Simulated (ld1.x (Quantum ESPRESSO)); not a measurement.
**Pseudopotential generation for berkelium: ultrasoft, BLYP**

Task: generate the file, and judge it by its errors in other configurations, its logarithmic derivatives, its ghosts and its cutoff.

Program: ld1.x (Quantum ESPRESSO) 7.5. Reference atom: BLYP, scalar-relativistic, spherical and spin-unpolarised. All values are calculated.

**1. The design**

The settings as typed:

```json
{
 "element": "berkelium (Bk, Z = 97)",
 "type": "ultrasoft",
 "frozen core": "[Xe] 4f14",
 "valence charge": "29",
 "reference configuration": "5d10 5f9 6s2 6p6 6d0 7s2 7p0",
 "partial waves": "6s (bound): rcut 2.05, rcutus 2.40 bohr; 7s (bound): rcut 2.05, rcutus 2.40 bohr; 6p (bound): rcut 2.20, rcutus 2.95 bohr; 7p (bound, empty): rcut 2.20, rcutus 2.95 bohr; 5d (bound): rcut 1.10, rcutus 1.25 bohr; 6d (bound, empty): rcut 1.10, rcutus 1.25 bohr; 5f (bound): rcut 1.10, rcutus 1.40 bohr; 5f channel at 1.25 Ry: rcut 1.10, rcutus 1.40 bohr",
 "local potential": "all-electron potential smoothed inside 1.05 bohr (lloc = -1)",
 "core correction": "Bessel-smoothed model core, default radius (core density twice the valence density)",
 "augmentation charge": "PSQ, inside the norm-conserving radii"
}
```

**2. Generating the potential**

File Bk.in:

```
 &input
   title='Bk', zed=97., rel=1, dft='BLYP', iswitch=3,
   config='[Rn] 5f9 6d0 7s2 7p0',
   nld=4, rlderiv=3.20, eminld=-11.0, emaxld=5.0, deld=0.04
 /
 &inputp
   pseudotype=3, tm=.true., lloc=-1, rcloc=1.05,
   nlcc=.true., new_core_ps=.true.,
   which_augfun='PSQ', rmatch_augfun_nc=.true.,
   file_pseudopw='Bk.UPF', file_wfcaegen='ae.wfc', file_wfcncgen='nc.wfc', file_beta='beta', file_chi='chi', file_wfcusgen='us.wfc'
 /
8
6S  1  0   2.00   0.00  2.05  2.40  0.0
7S  2  0   2.00   0.00  2.05  2.40  0.0
6P  2  1   6.00   0.00  2.20  2.95  0.0
7P  3  1   0.00   0.00  2.20  2.95  0.0
5D  3  2  10.00   0.00  1.10  1.25  0.0
6D  4  2   0.00   0.00  1.10  1.25  0.0
5F  4  3   9.00   0.00  1.10  1.40  0.0
5F  4  3   0.00   1.25  1.10  1.40  0.0
 &test
   configts(1)='5d10 5f9 6s2 6p6 6d0 7s2 7p0'
 /
```

The run is started by

```
ld1.x < Bk.in > Bk.out
```

The output, Bk.out (without the banner and most projector matrices):

```text
     Program LD1 v.7.5
     --------------------------- All-electron run ----------------------------

     Bk
     scalar relativistic calculation

     atomic number is 97.00
     dft =BLYP   lsd =0 sic =0 latt =0  beta=0.20 tr2=1.0E-14
     Exchange-correlation= BLYP
                           (   1   3   1   3   0   0   0)
     mesh =1295 r(mesh) =  99.51307 a.u. xmin = -7.00 dx = 0.01250
     1 Ry =  13.60569312 eV, c = 137.03599908

     n l     nl                  e(Ry)          e(Ha)          e(eV)
     1 0     1S 1( 2.00)     -9729.9364     -4864.9682   -132382.5286
     2 0     2S 1( 2.00)     -1856.9772      -928.4886    -25265.4617
     2 1     2P 1( 6.00)     -1509.7523      -754.8762    -20541.2267
     3 0     3S 1( 2.00)      -476.6447      -238.3223     -6485.0813
     3 1     3P 1( 6.00)      -381.5662      -190.7831     -5191.4728
     4 0     4S 1( 2.00)      -125.0746       -62.5373     -1701.7271
     4 1     4P 1( 6.00)       -94.1239       -47.0620     -1280.6212
     3 2     3D 1(10.00)      -306.3294      -153.1647     -4167.8239
     5 0     5S 1( 2.00)       -28.3406       -14.1703      -385.5931
     5 1     5P 1( 6.00)       -18.5300        -9.2650      -252.1134
     4 2     4D 1(10.00)       -65.4984       -32.7492      -891.1506
     6 0     6S 1( 2.00)        -3.9879        -1.9939       -54.2580
     5 2     5D 1(10.00)        -8.9022        -4.4511      -121.1208
     4 3     4F 1(14.00)       -35.9981       -17.9991      -489.7794
     6 1     6P 1( 6.00)        -1.7289        -0.8645       -23.5231
     5 3     5F 1( 9.00)        -0.2454        -0.1227        -3.3387
     6 2     6D 1( 0.00)        -0.0584        -0.0292        -0.7945
     7 0     7S 1( 2.00)        -0.2832        -0.1416        -3.8531
     7 1     7P 1( 0.00)        -0.0594        -0.0297        -0.8084

     final scf error:  4.4E-15 reached in  38 iterations

     Etot =  -64157.611311 Ry,  -32078.805655 Ha, -872908.770997 eV

     Ekin =   77501.350322 Ry,   38750.675161 Ha, 1054459.589102 eV
     Encl = -164303.090040 Ry,  -82151.545020 Ha,-2235457.422238 eV
     Eh   =   23687.157931 Ry,   11843.578966 Ha,  322280.201771 eV
     Exc  =   -1043.029525 Ry,    -521.514762 Ha,  -14191.139633 eV

     normalization and overlap integrals

     s(1S/1S) =  1.000000  <r> =   0.0126  <r2> =    0.0002  r(max) =   0.0074
     s(2S/2S) =  1.000000  <r> =   0.0527  <r2> =    0.0033  r(max) =   0.0445
     s(2P/2P) =  1.000000  <r> =   0.0500  <r2> =    0.0031  r(max) =   0.0388
     s(3S/3S) =  1.000000  <r> =   0.1363  <r2> =    0.0213  r(max) =   0.1256
     s(3P/3P) =  1.000000  <r> =   0.1419  <r2> =    0.0234  r(max) =   0.1304
     s(4S/4S) =  1.000000  <r> =   0.2935  <r2> =    0.0972  r(max) =   0.2795
     s(4P/4P) =  1.000000  <r> =   0.3188  <r2> =    0.1154  r(max) =   0.3013
     s(3D/3D) =  1.000000  <r> =   0.1295  <r2> =    0.0196  r(max) =   0.1068
     s(5S/5S) =  1.000000  <r> =   0.6005  <r2> =    0.4029  r(max) =   0.5699
     s(5P/5P) =  1.000000  <r> =   0.6796  <r2> =    0.5182  r(max) =   0.6378
     s(4D/4D) =  1.000000  <r> =   0.3298  <r2> =    0.1250  r(max) =   0.3051
     s(6S/6S) =  1.000000  <r> =   1.3275  <r2> =    1.9714  r(max) =   1.2066
     s(5D/5D) =  1.000000  <r> =   0.7892  <r2> =    0.7074  r(max) =   0.7138
     s(4F/4F) =  1.000000  <r> =   0.3215  <r2> =    0.1203  r(max) =   0.2626
     s(6P/6P) =  1.000000  <r> =   1.6891  <r2> =    3.2280  r(max) =   1.4737
     s(5F/5F) =  1.000000  <r> =   1.2534  <r2> =    2.0107  r(max) =   0.8939
     s(6D/6D) =  1.000000  <r> =   3.9512  <r2> =   20.2366  r(max) =   2.4603
     s(7S/7S) =  1.000000  <r> =   3.9747  <r2> =   18.0268  r(max) =   3.3211
     s(7P/7P) =  1.000000  <r> =   6.6155  <r2> =   51.2373  r(max) =   5.2085

     ------------------------ End of All-electron run ------------------------

     --------------------- Generating US pseudopotential ---------------------

      Generating local potential from pseudized AE potential:
      Matching radius rcloc =   1.0500

      Local pseudo, rcloc= 1.052 Estimated cut-off energy=    22.73 Ry

      Computing core charge for nlcc:

       r > 0.56 : true rho core
      Core charge pseudized with two Bessel functions
      Integrated core pseudo-charge :  28.72
      Wfc-us  6S rcutus= 2.400  Estimated cut-off energy=     9.97 Ry
      Wfc-us  7S rcutus= 2.400  Estimated cut-off energy=    20.17 Ry
      Wfc-us  6P rcutus= 2.931  Estimated cut-off energy=    10.13 Ry
      Wfc-us  7P rcutus= 2.931  Estimated cut-off energy=    18.89 Ry
      Wfc-us  5D rcutus= 1.253  Estimated cut-off energy=    78.59 Ry
      Wfc-us  6D rcutus= 1.253  Estimated cut-off energy=   136.57 Ry
      Wfc-us  5F rcutus= 1.384  Estimated cut-off energy=    82.15 Ry
      Wfc-us  5F rcutus= 1.384  Estimated cut-off energy=    91.93 Ry

     Q pseudized with Bessel functions
     Expected ecutrho=     475.5276 due to l1=  3   l2=  3

     ------------------- End of pseudopotential generation -------------------

     [... the all-electron block is printed once more ...]


     Computing logarithmic derivative in   3.21896
     Computing logarithmic derivative in   3.21896
     Computing the partial wave expansion
     R is outside the sphere for l=    0 j= 0.00
     R is outside the sphere for l=    0 j= 0.00
     R is outside the sphere for l=    1 j= 0.00
     R is outside the sphere for l=    1 j= 0.00
     R is outside the sphere for l=    2 j= 0.00
     R is outside the sphere for l=    2 j= 0.00
     R is outside the sphere for l=    3 j= 0.00
     R is outside the sphere for l=    3 j= 0.00

     ---------------------- Testing the pseudopotential ----------------------

     Bk
     scalar relativistic calculation

     atomic number is 97.00   valence charge is 29.00
     dft =BLYP   lsd =0 sic =0 latt =0  beta=0.20 tr2=1.0E-14
     mesh =1295 r(mesh) =  99.51307 xmin = -7.00 dx = 0.01250

     n l     nl             e AE (Ry)        e PS (Ry)    De AE-PS (Ry)
     3 2     5D   1(10.00)       -8.90221       -8.90216       -0.00005
     4 3     5F   1( 9.00)       -0.24539       -0.24537       -0.00002
     1 0     6S   1( 2.00)       -3.98789       -3.98787       -0.00001
     2 1     6P   1( 6.00)       -1.72892       -1.72891       -0.00001
     4 2     6D   1( 0.00)       -0.05839       -0.05837       -0.00003
     2 0     7S   1( 2.00)       -0.28320       -0.28319       -0.00000
     3 1     7P   1( 0.00)       -0.05942       -0.05942        0.00000

     eps = 7.4E-15  iter =  6

     Etot =  -64157.611311 Ry,  -32078.805655 Ha, -872908.770997 eV
     Etotps =  -871.328960 Ry,    -435.664480 Ha,  -11855.034441 eV

     Ekin =     210.216914 Ry,     105.108457 Ha,    2860.146821 eV
     Encl =   -1797.245520 Ry,    -898.622760 Ha,  -24452.771008 eV
     Ehrt =     636.226545 Ry,     318.113272 Ha,    8656.303128 eV
     Ecxc =    -213.144823 Ry,    -106.572411 Ha,   -2899.983052 eV
     (Ecc =    -134.003933 Ry,     -67.001966 Ha,   -1823.216385 eV)
     Epseu=     292.617924 Ry,     146.308962 Ha,    3981.269671 eV

     ---------------------- End of pseudopotential test ----------------------
```

Run time: 4.9 s. Hardware: 1 thread, shared host. (Generation and the later configuration tests together.)

All-electron and pseudo partial waves u(r) = r·R(r), from the program's wave files:

| r (bohr) | 7s AE | 7s PS |
| --- | --- | --- |
| 0.148 | -0.0027 | 0.2238 |
| 0.295 | 0.0520 | 0.4217 |
| 0.443 | -0.1539 | 0.5755 |
| 0.590 | -0.1068 | 0.6687 |
| 0.738 | 0.0647 | 0.6969 |
| 0.885 | 0.2023 | 0.6623 |
| 1.033 | 0.2582 | 0.5746 |
| 1.180 | 0.2406 | 0.4501 |
| 1.328 | 0.1736 | 0.3045 |
| 1.475 | 0.0809 | 0.1557 |
| 1.623 | -0.0218 | 0.0148 |
| 1.770 | -0.1223 | -0.1085 |
| 1.918 | -0.2158 | -0.2130 |
| 2.065 | -0.2978 | -0.2982 |
| 2.213 | -0.3680 | -0.3684 |
| 2.360 | -0.4256 | -0.4257 |
| 2.508 | -0.4721 | -0.4721 |
| 2.655 | -0.5077 | -0.5077 |
| 2.802 | -0.5339 | -0.5339 |
| 2.950 | -0.5520 | -0.5520 |
| 3.098 | -0.5630 | -0.5630 |
| 3.245 | -0.5678 | -0.5678 |
| 3.393 | -0.5674 | -0.5674 |
| 3.540 | -0.5627 | -0.5627 |
| 3.688 | -0.5544 | -0.5544 |
| 3.835 | -0.5433 | -0.5433 |

(Part 1 of 2 ends here.)
